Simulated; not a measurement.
# AlCdO6: one candidate of a structure search, part 3 of 3

Where does this trial cell of AlCdO6 go when cell and atoms are let free?

DFT PBE, scalar-relativistic, plane waves, PAW. The steps go on from the part before.

## Step 5: Full relaxation

The end of the coarse run is made exact in the group found at a tolerance of 0.06 Å and reduced to its primitive cell.

Input file input.yaml:

```yaml
crystal:
  lattice:
    - [5.8297909278, 0.0, 0.0]
    - [0.0, 5.8297909278, 0.0]
    - [0.0, 0.0, 4.0660281105]
  atoms:
    - { symbol: Al, position: [0.0, 0.0, 0.0] }
    - { symbol: Cd, position: [0.5, 0.5, 0.0], spin: 0.16 }
    - { symbol: O, position: [0.0, 0.0, 0.5], spin: 1.08 }
    - { symbol: O, position: [0.5, 0.5, 0.5], spin: 1.08 }
    - { symbol: O, position: [0.2204912568, 0.2204912568, 0.0], spin: 1.08 }
    - { symbol: O, position: [0.7795087432, 0.7795087432, 0.0], spin: 1.08 }
    - { symbol: O, position: [0.2204912568, 0.7795087432, 0.0], spin: 1.08 }
    - { symbol: O, position: [0.7795087432, 0.2204912568, 0.0], spin: 1.08 }
basis:
  ecutwfc: 420
kpoints:
  mp_grid: { grid: [6, 6, 10] }
hamiltonian:
  xc: pbe
scf:
  occupations: { method: gaussian, width: 0.1 }
output:
  forces: true
  stress: true
  eigenvalues: true
  populations: true
  write_density: true
  write_potential: true
  elf: true
  volumetric_format: npy
magnetization:
  spin_polarized: true
relax:
  adjacent_minimum: "off"
  f_tol: 0.01
  max_steps: 80
  cell: { stress_tol: 0.05 }
```

Command:

```bash
dft run input.yaml --threads 1 --pin off --max-ram 2560MiB --backend cpu --events-out ev --progress --plain --runs-dir out
```

Standard output:

```text
Warning: RAYON_NUM_THREADS=1 ignored (pool sized by the plan → 1); use --threads N
Engine: dft, aarch64-unknown-linux-gnu
Pseudopotentials: kind: paw
Pseudopotential: Al, paw, valence charge 3, recommended cutoff 420 eV (normal), Al.paw
Pseudopotential: Cd, paw, valence charge 20, recommended cutoff 420 eV (normal), Cd.paw
Pseudopotential: O, paw, valence charge 6, recommended cutoff 420 eV (normal), O.paw
Functional definition: PBE
  parameter kappa = 0.804
  parameter beta = 0.06672455060314922
  exchange = pbe_x(kappa = kappa, mu = beta*pi^2/3)
  correlation = pbe_c(beta = beta)
Crystal: 8 atoms, lattice volume = 138.190 Å³
Basis set: ecut = 420 eV, 2713 PW (Γ), exchange–correlation on 80×80×60 points (8 copies of the dense FFT grid, shifted against one another)
Bands: 41, of which v1, the nominal top of the filled ones, is band 30 counted from 1 (29 counted from 0)
Symmetry: 16 space group operations
Space group: P4/mmm (ITA 123), of the structure as read, at distance tolerance 5.2e-5 Å
Magnetic group: BNS 123.339 (UNI 999), of the structure as read, at distance tolerance 5.2e-5 Å
k-points: 60 of 360
Non-local potential: Al, projectors of the file, l = 0: 2, l = 1: 2, l = 2: 1
Non-local potential: Cd, projectors of the file, l = 0: 3, l = 1: 2, l = 2: 2, l = 3: 1
Non-local potential: O, projectors of the file, l = 0: 2, l = 1: 2, l = 2: 1
PAW form: soft (Blöchl's): semilocal exchange-correlation on the pseudo side does not see the compensation charge
PAW one-centre angular grid: Al, 110 points (default); XC on 64 Gauss nodes
PAW one-centre angular grid: Cd, 590 points (default); XC on 64 Gauss nodes
PAW one-centre angular grid: O, 110 points (default); XC on 64 Gauss nodes
Initial density: superposition of atomic densities (chi_scale 0.1, normalization cell, long waves kept (reshape's long-wave potential 0.47 eV rms))
Starting moments: Σ|m| = 6.64 μB on 7 of 8 sites
Initial wavefunctions: pseudopotential atomic-orbital guess
Functional: x = pbe(κ = 0.804, μ = 0.2195149727645171), c = pbe(β = 0.06672455060314922)
SCF iter   1: F=—  HF=-12189.445275 eV  |F-HF|=—  |Δ(HF+E_count)|=         —  Δρ=9.20e-2 (↑5.96e-2 ↓9.20e-2)  dr2=4.91e1  dr2_m=1.14e0  M=4.990 μB ∫|m|=5.260 μB  β_m=0.30  ethr=3.10e-3  ⟨swp⟩=6.5  Hψ=21625  notcnv=0  defer=28
preconditioner: auto → none  [metal: Δε(μ)=0.017 eV  Ē_g=14.947 eV  σ=0.100 eV  W_gap=0.10  n_scr=30 (ndim 8)  ℏωp=22.6 eV  f_vac=0.221  D(μ)=6.61/eV (n_scr^D=62)  sad-step TF]
SCF iter   2: F=—  HF=-12185.652234 eV  |F-HF|=—  |Δ(HF+E_count)|=    3.79e0  Δρ=8.22e-2 (↑3.81e-2 ↓8.22e-2)  dr2=1.83e1  dr2_m=1.61e0  M=7.000 μB ∫|m|=7.120 μB  β_m=0.30  ethr=3.10e-3  ⟨swp⟩=3.0  Hψ=11257  notcnv=0  defer=563
SCF iter   3: F=—  HF=-12185.515680 eV  |F-HF|=—  |Δ(HF+E_count)|=   1.37e-1  Δρ=1.20e-1 (↑6.34e-2 ↓1.20e-1)  dr2=5.97e1  dr2_m=2.25e0  M=4.781 μB ∫|m|=4.996 μB  β_m=0.30  ethr=3.10e-3  ⟨swp⟩=3.3  Hψ=11508  notcnv=0  defer=569
SCF iter   4: F=—  HF=-12184.482108 eV  |F-HF|=—  |Δ(HF+E_count)|=    1.03e0  Δρ=7.72e-2 (↑2.48e-2 ↓7.72e-2)  dr2=1.80e1  dr2_m=1.59e0  M=6.992 μB ∫|m|=7.132 μB  β_m=0.30  ethr=3.10e-3  ⟨swp⟩=2.8  Hψ=10061  notcnv=0  defer=599
SCF iter   5: F=—  HF=-12182.753311 eV  |F-HF|=—  |Δ(HF+E_count)|=    1.73e0  Δρ=4.64e-2 (↑1.84e-2 ↓4.64e-2)  dr2=7.87e0  dr2_m=5.28e-1  M=6.927 μB ∫|m|=7.044 μB  β_m=0.30  ethr=3.10e-3  ⟨swp⟩=2.6  Hψ=8822  notcnv=0  defer=604
SCF iter   6: F=—  HF=-12182.268485 eV  |F-HF|=—  |Δ(HF+E_count)|=   4.85e-1  Δρ=4.40e-2 (↑1.16e-2 ↓4.40e-2)  dr2=3.23e0  dr2_m=7.95e-1  M=6.591 μB ∫|m|=6.756 μB  β_m=0.30  ethr=3.10e-3  ⟨swp⟩=2.1  Hψ=6663  notcnv=0  defer=616
SCF iter   7: F=—  HF=-12182.374453 eV  |F-HF|=—  |Δ(HF+E_count)|=   1.06e-1  Δρ=3.23e-2 (↑1.25e-2 ↓3.23e-2)  dr2=3.33e0  dr2_m=2.87e-1  M=6.956 μB ∫|m|=7.086 μB  β_m=0.30  ethr=3.10e-3  ⟨swp⟩=2.1  Hψ=6093  notcnv=0  defer=568
SCF iter   8: F=—  HF=-12182.268154 eV  |F-HF|=—  |Δ(HF+E_count)|=   1.06e-1  Δρ=2.91e-2 (↑7.80e-3 ↓2.91e-2)  dr2=1.32e0  dr2_m=4.05e-1  M=6.743 μB ∫|m|=6.912 μB  β_m=0.30  ethr=3.10e-3  ⟨swp⟩=2.0  Hψ=6281  notcnv=0  defer=535
SCF iter   9: F=—  HF=-12182.271880 eV  |F-HF|=—  |Δ(HF+E_count)|=   3.73e-3  Δρ=1.65e-2 (↑6.56e-3 ↓1.65e-2)  dr2=2.93e-1  dr2_m=1.51e-1  M=6.911 μB ∫|m|=7.071 μB  β_m=0.30  ethr=2.24e-3  ⟨swp⟩=1.2  Hψ=4577  notcnv=0  defer=538
SCF iter  10: F=—  HF=-12182.295299 eV  |F-HF|=—  |Δ(HF+E_count)|=   2.34e-2  Δρ=1.66e-2 (↑4.78e-3 ↓1.66e-2)  dr2=4.72e-1  dr2_m=1.23e-1  M=6.923 μB ∫|m|=7.091 μB  β_m=0.30  ethr=4.97e-4  ⟨swp⟩=1.3  Hψ=5652  notcnv=0  defer=515
Mixer restart at iter 10: flushing history
spin-set hold released at iteration 10 (site moments contracting): the magnetisation degrees of freedom join the quasi-Newton model from the next iteration; the mixer history was flushed
SCF iter  11: F=—  HF=-12182.782203 eV  |F-HF|=—  |Δ(HF+E_count)|=   4.87e-1  Δρ=5.30e-2 (↑9.11e-3 ↓5.30e-2)  dr2=8.05e0  dr2_m=6.89e-1  M=6.999 μB ∫|m|=7.187 μB  β_m=0.14  ethr=4.97e-4  ⟨swp⟩=2.7  Hψ=8627  notcnv=0  defer=501  recentre
SCF iter  12: F=—  HF=-12182.282617 eV  |F-HF|=—  |Δ(HF+E_count)|=   5.00e-1  Δρ=7.71e-3 (↑4.57e-3 ↓7.71e-3)  dr2=4.07e-2  dr2_m=4.30e-2  M=6.948 μB ∫|m|=7.116 μB  β_m=0.07  ethr=4.97e-4  ⟨swp⟩=2.1  Hψ=8879  notcnv=0  defer=565
SCF iter  13: F=—  HF=-12182.286820 eV  |F-HF|=—  |Δ(HF+E_count)|=   4.20e-3  Δρ=5.94e-3 (↑4.22e-3 ↓5.94e-3)  dr2=3.06e-2  dr2_m=2.82e-2  M=6.955 μB ∫|m|=7.125 μB  β_m=0.10  ethr=6.90e-5  ⟨swp⟩=1.0  Hψ=4467  notcnv=0  defer=565
SCF iter  14: F=—  HF=-12182.297262 eV  |F-HF|=—  |Δ(HF+E_count)|=   1.04e-2  Δρ=7.94e-3 (↑2.05e-3 ↓7.94e-3)  dr2=1.23e-1  dr2_m=2.69e-2  M=6.964 μB ∫|m|=7.147 μB  β_m=0.11  ethr=5.19e-5  ⟨swp⟩=1.2  Hψ=4473  notcnv=0  defer=565  recentre
SCF iter  15: F=—  HF=-12182.293873 eV  |F-HF|=—  |Δ(HF+E_count)|=   3.39e-3  Δρ=2.29e-3 (↑2.29e-3 ↓2.29e-3)  dr2=1.91e-2  dr2_m=3.50e-3  M=6.978 μB ∫|m|=7.159 μB  β_m=0.22  ethr=5.19e-5  ⟨swp⟩=1.4  Hψ=4471  notcnv=0  defer=565
SCF iter  16: F=—  HF=-12182.295742 eV  |F-HF|=—  |Δ(HF+E_count)|=   1.87e-3  Δρ=2.23e-3 (↑3.35e-4 ↓2.23e-3)  dr2=1.24e-2  dr2_m=1.88e-3  M=6.984 μB ∫|m|=7.177 μB  β_m=0.41  ethr=3.24e-5  ⟨swp⟩=1.5  Hψ=5379  notcnv=0  defer=533
SCF iter  17: F=—  HF=-12182.295579 eV  |F-HF|=—  |Δ(HF+E_count)|=   1.63e-4  Δρ=1.79e-3 (↑1.99e-4 ↓1.79e-3)  dr2=8.19e-3  dr2_m=1.12e-3  M=6.984 μB ∫|m|=7.178 μB  β_m=0.59  ethr=2.10e-5  ⟨swp⟩=1.0  Hψ=5170  notcnv=0  defer=525
SCF iter  18: F=—  HF=-12182.295280 eV  |F-HF|=—  |Δ(HF+E_count)|=   2.99e-4  Δρ=6.91e-4 (↑4.73e-5 ↓6.91e-4)  dr2=1.13e-3  dr2_m=1.52e-4  M=6.986 μB ∫|m|=7.180 μB  β_m=0.53  ethr=1.39e-5  ⟨swp⟩=1.0  Hψ=4392  notcnv=0  defer=525
SCF iter  19: F=—  HF=-12182.295230 eV  |F-HF|=—  |Δ(HF+E_count)|=   5.02e-5  Δρ=1.75e-4 (↑2.70e-5 ↓1.75e-4)  dr2=7.75e-5  dr2_m=8.94e-6  M=6.986 μB ∫|m|=7.180 μB  β_m=0.63  ethr=1.92e-6  ⟨swp⟩=1.0  Hψ=4552  notcnv=0  defer=523
SCF iter  20: F=—  HF=-12182.295614 eV  |F-HF|=—  |Δ(HF+E_count)|=   3.85e-4  Δρ=3.86e-5 (↑8.37e-6 ↓3.86e-5)  dr2=2.73e-6  dr2_m=4.80e-7  M=6.986 μB ∫|m|=7.180 μB  β_m=0.82  ethr=1.31e-7  ⟨swp⟩=1.4  Hψ=4471  notcnv=0  defer=523
SCF iter  21: F=—  HF=-12182.295614 eV  |F-HF|=—  |Δ(HF+E_count)|=   5.34e-8  Δρ=7.22e-6 (↑3.51e-6 ↓7.22e-6)  dr2=1.11e-7  dr2_m=1.93e-8  M=6.986 μB ∫|m|=7.180 μB  β_m=0.75  ethr=4.63e-9  ⟨swp⟩=1.1  Hψ=4422  notcnv=0  defer=523
SCF iter  22: F=-12182.295614 eV  HF=-12182.295614 eV  |F-HF|=1.03e-8  |Δ(HF+E_count)|=   6.29e-9  Δρ=2.52e-6 (↑1.56e-6 ↓2.52e-6)  dr2=1.38e-8  dr2_m=1.66e-9  M=6.986 μB ∫|m|=7.180 μB  ethr=1.69e-10  ⟨swp⟩=16.0  Hψ=32966  notcnv=0
SCF 1 converged in 22 iterations: F = -12182.295614 eV  dr2 = 1.38e-8
relax step   1: F+E_penalty+E_count = -12182.29561429 eV  Δ(F+E_penalty+E_count) = +0.000e0 eV  max|allowed force component| = 2.652e-3 eV/Å  Δτ_max = 0.0000 Å  P = -0.179 GPa  Ω = 138.190 Å³  (22 SCF iters, dr2 threshold 1.00e-7 eV, accepted)
[... 15 lines left out ...]
relax step   2: F+E_penalty+E_count = -12182.29703228 eV  Δ(F+E_penalty+E_count) = -1.418e-3 eV  max|allowed force component| = 3.514e-3 eV/Å  Δτ_max = 0.0001 Å  P = -0.091 GPa  Ω = 138.006 Å³  energy of the carried Pulay correction = +6.490e-4 eV  (8 SCF iters, dr2 threshold 8.00e-7 eV, accepted)
[... 12 lines left out ...]
relax step   3: F+E_penalty+E_count = -12182.29798073 eV  Δ(F+E_penalty+E_count) = -9.484e-4 eV  max|allowed force component| = 4.190e-3 eV/Å  Δτ_max = 0.0018 Å  P = -0.017 GPa  Ω = 137.950 Å³  energy of the carried Pulay correction = +8.534e-4 eV  (8 SCF iters, dr2 threshold 4.48e-7 eV, accepted)
[... 16 lines left out ...]
relax step   4: F+E_penalty+E_count = -12182.29742948 eV  Δ(F+E_penalty+E_count) = +5.512e-4 eV  max|allowed force component| = 4.340e-3 eV/Å  Δτ_max = 0.0000 Å  P = -0.026 GPa  Ω = 137.950 Å³  stress off target by 4.00e-2 GPa  SCF on the basis re-selected at this cell (its energy is not comparable with the rows above)  (11 SCF iters)
basis re-selected at this cell: Δ(F+E_penalty+E_count) = +5.512e-4 eV, ΔP = -0.009 GPa vs the last step (what re-selecting the basis moved, of the pressure what is left beyond the Pulay correction that the steps carried, after the strain that the cell walked since its last selection, with what the two solves' SCF thresholds leave and, on support functions, any second-order correction that the steps lacked; it is no measure of the basis error at this ecutwfc). This SCF's stress stands 4.00e-2 GPa from its target on what of the cell is left free (relax.cell.stress_tol is 5.00e-2 GPa) and its largest allowed force component is 4.34e-3 eV/Å (relax.f_tol is 1.00e-2 eV/Å): within both
SCF converged after 11 iterations
an eigenvalue changed by more than its tolerance at an iteration that met the thresholds in force, so the SCF went on 1 time: the last check found none over its tolerance
Magnetization: 6.9803 μB (32.9901 up, 26.0099 down)
Absolute magnetization: 7.1719 μB (∫|ρ↑−ρ↓|, with the PAW one-centre terms)
Spin contamination: 0.0335 ħ² per cell (⟨S²⟩ above its minimum at these occupations)
Per-site moments (μB) at R_I (Å): [(-0.014180882548606614, 0.7505376139982437), (0.15052990265675426, 0.8339039625077238), (1.0927291788519036, 0.8339039625077238), (0.9476220296907955, 0.8339039625077238), (0.9602323250457822, 0.7505376139982443), (0.9602323250457816, 0.7505376139982437), (0.9602323250457815, 0.7505376139982439), (0.9602323250457814, 0.7505376139982439)]
Free energy (F): -12182.297429 eV
Harris-Foulkes:  -12182.297429 eV  (|F-HF|=4.09e-10)
Internal energy: -12182.275204 eV  (E = F + TS)
E sigma→0 (E₀):  -12182.286317 eV
Entropy (-TS):   -0.022226 eV (-2.778 meV/atom)
Fermi energy:    0.957321 eV
--- Per-component energies (eV) ---
  E_band       = -837.688895
  E_kinetic    = 1550.900159
  E_local      = -7583.052799  (includes V_loc(G=0)·N_el)
  E_nonlocal   = 339.578713
  E_hartree    = 3203.917061
  E_xc         = -646.864280
  E_vxc        = -798.418707  (∫ρ·V_xc dr)
  E_paw        = -5496.019759  (= ΣΔE_a)
  E_vpaw       = -754.544312  (= ΣTr[D̂ρ^β])
  E_aug_tail   = 0.013876  (compensation charges beyond the density's cutoff)
  E_ewald      = -3550.748176
  E_smearing   = -0.022226  (= −TS)
  E_closure    = -0.000000  (closes the sum)
  Σ components = -12182.297429   (vs F -12182.297429, Δ=0.00e0)
--- Forces (eV/Å), atoms counted from 1 ---
  atom   1  Al    -0.00000000     0.00000000    -0.00000000
  atom   2  Cd    -0.00000000     0.00000000    -0.00000000
  atom   3  O      0.00000000     0.00000000     0.00000000
  atom   4  O      0.00000000     0.00000000     0.00000000
  atom   5  O      0.00434047     0.00434047    -0.00000000
  atom   6  O     -0.00434047    -0.00434047     0.00000000
  atom   7  O      0.00434047    -0.00434047    -0.00000000
  atom   8  O     -0.00434047     0.00434047     0.00000000
  max |Σ_I F_I| component: 3.47e-18 eV/Å
--- Stress (GPa, compression-positive) ---
       -0.019342      -0.000000       0.000000
       -0.000000      -0.019342      -0.000000
        0.000000      -0.000000      -0.040009
  P = ⅓ Tr σ = -0.0262 GPa (-0.262 kbar)
--- Band table (eV; the first three rows and the last of 120) ---
  k-point 0 ↑: bands = ["-99.2017", "-60.3780", "-60.2358", "-60.2358", "-17.5631", "-16.8176", "-16.4834", "-16.4834", "-16.2487", "-16.0663", "-5.3822", "-5.3444", "-5.1711", "-5.1354", "-5.1354", "-3.5770", "-3.2070", "-3.2070", "-3.0022", "-2.5059", "-2.4859", "-1.5160", "-1.5160", "-1.1450", "-1.1450", "-1.0516", "-1.0516", "-0.7831", "-0.6775", "-0.6775", "-0.5394", "-0.2393", "-0.2212", "5.8235", "9.4217", "10.7560", "11.1369", "11.1369", "11.8339", "14.5625", "14.7163"]
[... 3 lines left out ...]
--- Relaxed structure (3 steps of the walk, 3 accepted, 1 SCFs on fresh bases) ---
  F+E_penalty+E_count = -12182.29742948 eV   max|allowed force component| = 4.340e-3 eV/Å   (the final SCF, on the basis selected at the relaxed cell)
  cell:  # Å, volume = 137.9504 Å³
    - [5.841177364171275, 0.0, 0.0]
    - [-1.3573172568641433e-35, 5.841177364171275, 0.0]
    - [0.0, 0.0, 4.043170727310177]
  atoms:
    - { symbol: Al, position: [-1.4529388064589597e-20, -2.9058776129179145e-22, 0.0] }
    - { symbol: Cd, position: [0.5, 0.5, 0.0] }
    - { symbol: O, position: [-1.4529388064589603e-20, -2.9058776129179093e-22, 0.5000000000000001] }
    - { symbol: O, position: [0.5, 0.5, 0.5000000000000001] }
    - { symbol: O, position: [0.22025872351300185, 0.22025872351300185, 0.0] }
    - { symbol: O, position: [0.7797412764869983, 0.7797412764869983, 0.0] }
    - { symbol: O, position: [0.22025872351300185, 0.7797412764869983, 0.0] }
    - { symbol: O, position: [0.7797412764869983, 0.22025872351300185, 0.0] }
--- Löwdin populations: 8 sites ---
  site symbol       q [e]    m [muB]
     0     Al      1.7355    -0.1269
     1     Cd     18.3394     0.0997
     2      O      6.3017     1.2406
     3      O      6.6051     1.1022
     4      O      6.4383     1.1808
     5      O      6.4383     1.1808
     6      O      6.4383     1.1808
     7      O      6.4383     1.1808
  spilling = 0.004494 (of n_electrons = 59.000000)
```

Wall time 7.1 min (1 thread of Arm Neoverse N1, shared host); peak memory 0.73 GiB.

The steps of the relaxation:

```
step  energy from step 1 (eV/cell)  largest force component (eV/Å)  pressure (GPa)  volume (Å³)
   1                        0.0000                          0.0027           -0.18       138.19
   2                       -0.0014                          0.0035           -0.09       138.01
   3                       -0.0024                          0.0042           -0.02       137.95
   4                       -0.0018                          0.0043           -0.03       137.95
```

Step 1 is the start. Step 4 repeats the geometry before it on a plane-wave basis chosen anew for that cell, so its energy need not be comparable with the rows above.

|  | before | after | change |
| --- | --- | --- | --- |
| a (Å) | 5.830 | 5.841 | +0.2 % |
| b (Å) | 5.830 | 5.841 | +0.2 % |
| c (Å) | 4.066 | 4.043 | -0.6 % |
| volume (Å³/atom) | 17.27 | 17.24 | -0.2 % |
| shortest distance (Å) | 1.818 | 1.819 | +0.1 % |
| space group (0.01 Å) | P4/mmm | P4/mmm | same |

The run keeps the 16 symmetry operations of the start, so it could not have lowered the symmetry.

Per atom:

| atom | moment in the atom's sphere (μB) | Löwdin electrons |
| --- | --- | --- |
| Al1 | -0.01 | 1.74 |
| Cd2 | 0.15 | 18.34 |
| O3 | 1.09 | 6.30 |
| O4 | 0.95 | 6.61 |
| O5 | 0.96 | 6.44 |
| O6 | 0.96 | 6.44 |
| O7 | 0.96 | 6.44 |
| O8 | 0.96 | 6.44 |

The Löwdin counts miss 0.27 of the 59 electrons, which the atomic orbitals do not span, so they are no charges.

Density in a lattice plane of the grid's cell (edges 5.84 and 5.84 Å, at 0.000 of the third edge), which holds Al and Cd and O.

Values in e/Å³, 12 rows by 12 columns:
```
 0.10  0.32  0.78  0.69  0.20  0.04  0.01  0.04  0.20  0.69  0.78  0.32
 0.23  0.78  4.11  4.61  0.87  0.11  0.03  0.11  0.87  4.61  4.11  0.78
 0.17  0.69  4.61  6.20  1.22  0.18  0.09  0.18  1.22  6.20  4.61  0.69
 0.06  0.20  0.87  1.22  0.48  0.39  0.62  0.39  0.48  1.22  0.87  0.20
 0.02  0.04  0.11  0.18  0.39  3.95 10.21  3.95  0.39  0.18  0.11  0.04
 0.01  0.01  0.03  0.09  0.62 10.21 26.56 10.21  0.62  0.09  0.03  0.01
 0.02  0.04  0.11  0.18  0.39  3.95 10.21  3.95  0.39  0.18  0.11  0.04
 0.06  0.20  0.87  1.22  0.48  0.39  0.62  0.39  0.48  1.22  0.87  0.20
 0.17  0.69  4.61  6.20  1.22  0.18  0.09  0.18  1.22  6.20  4.61  0.69
 0.23  0.78  4.11  4.61  0.87  0.11  0.03  0.11  0.87  4.61  4.11  0.78
 0.10  0.32  0.78  0.69  0.20  0.04  0.01  0.04  0.20  0.69  0.78  0.32
 0.05  0.10  0.23  0.17  0.06  0.02  0.01  0.02  0.06  0.17  0.23  0.10
```
Columns run along the first of these edges and rows up along the second, over one cell in 12 and 12 even steps from the bottom left corner. Atoms in the plane (fractional): Al at (1.00, 1.00), Cd at (0.50, 0.50), O at (0.22, 0.22), O at (0.78, 0.78), O at (0.22, 0.78), O at (0.78, 0.22).

ELF in the same plane.

Values, 12 rows by 12 columns:
```
0.02 0.42 0.76 0.68 0.45 0.12 0.01 0.12 0.45 0.68 0.76 0.42
0.14 0.76 0.82 0.69 0.80 0.31 0.02 0.31 0.80 0.69 0.82 0.76
0.10 0.68 0.69 0.62 0.85 0.23 0.06 0.23 0.85 0.62 0.69 0.68
0.05 0.45 0.80 0.85 0.41 0.13 0.25 0.13 0.41 0.85 0.80 0.45
0.02 0.12 0.31 0.23 0.13 0.45 0.60 0.45 0.13 0.23 0.31 0.12
0.00 0.01 0.02 0.06 0.25 0.60 0.92 0.60 0.25 0.06 0.02 0.01
0.02 0.12 0.31 0.23 0.13 0.45 0.60 0.45 0.13 0.23 0.31 0.12
0.05 0.45 0.80 0.85 0.41 0.13 0.25 0.13 0.41 0.85 0.80 0.45
0.10 0.68 0.69 0.62 0.85 0.23 0.06 0.23 0.85 0.62 0.69 0.68
0.14 0.76 0.82 0.69 0.80 0.31 0.02 0.31 0.80 0.69 0.82 0.76
0.02 0.42 0.76 0.68 0.45 0.12 0.01 0.12 0.45 0.68 0.76 0.42
0.04 0.02 0.14 0.10 0.05 0.02 0.00 0.02 0.05 0.10 0.14 0.02
```
Columns run along the first of these edges and rows up along the second, over one cell in 12 and 12 even steps from the bottom left corner. Atoms in the plane (fractional): Al at (1.00, 1.00), Cd at (0.50, 0.50), O at (0.22, 0.22), O at (0.78, 0.78), O at (0.22, 0.78), O at (0.78, 0.22).

Both are smooth fields of the valence electrons: close to the nuclei they are not physical.

Spin density (up less down) in a lattice plane of the grid's cell (edges 5.84 and 5.84 Å, at 0.000 of the third edge), which holds Al and Cd and O.

Ten even steps from '0' (-0.01 e/Å³) to '9' (1.65 e/Å³):
```
000000000000000000000000
000000100000000000100000
000013531000000013531000
000137951000000015973100
000279520000000002597200
000134200000000000243100
000011000000000000011000
000000000000000000000000
000000000000000000000000
000000000001110000000000
000000000000000000000000
000000000000000000000000
000011000000000000011000
000134200000000000243100
000279520000000002597200
000137951000000015973100
000013531000000013531000
000000100000000000100000
000000000000000000000000
000000000000000000000000
```
Columns run along the first of these edges and rows up along the second, over one cell in 24 and 20 even steps from the bottom left corner. Atoms in the plane (fractional): Al at (1.00, 1.00), Cd at (0.50, 0.50), O at (0.22, 0.22), O at (0.78, 0.78), O at (0.22, 0.78), O at (0.78, 0.22).

Maxima of ELF outside the ion cores: 0.88 on the O–Al line, 0.7 Å from O; 0.87 in the shell around O, 0.7 Å from O.

## Step 6: What came out

What follows sums up all 3 parts. Changes of volume or cell count from the first structure of part 1.

```
                                                              quantity                                                                      value
                                symmetry at the end (tolerance 0.05 Å)                                               space group P4/mmm (No. 123)
                                                     conventional cell  a = 5.841 Å, b = 5.841 Å, c = 4.043 Å, α = 90.00°, β = 90.00°, γ = 90.00°
                                                                volume                                                              17.24 Å³/atom
energy over the elements (uncorrected; H, N, O, F and Cl as molecules)                                                              -0.06 eV/atom
                                                       gap on the mesh                                                               none (metal)
                                                          total moment                                                               6.98 μB/cell
```

What this shows: The space group P4/mmm (No. 123) is kept, and the volume per atom shrinks by 0.6 % from the first guess. It lies below the elements, which doesn't yet make it stable: competing phases were not computed in this session. No finished test with a distortion of lower symmetry is shown, so the end may be a saddle point. An odd count of electrons in a cell without spin polarisation forces a partly filled band, so those cells are metals by count; spin or a larger cell could change that. Other magnetic orders were not searched.
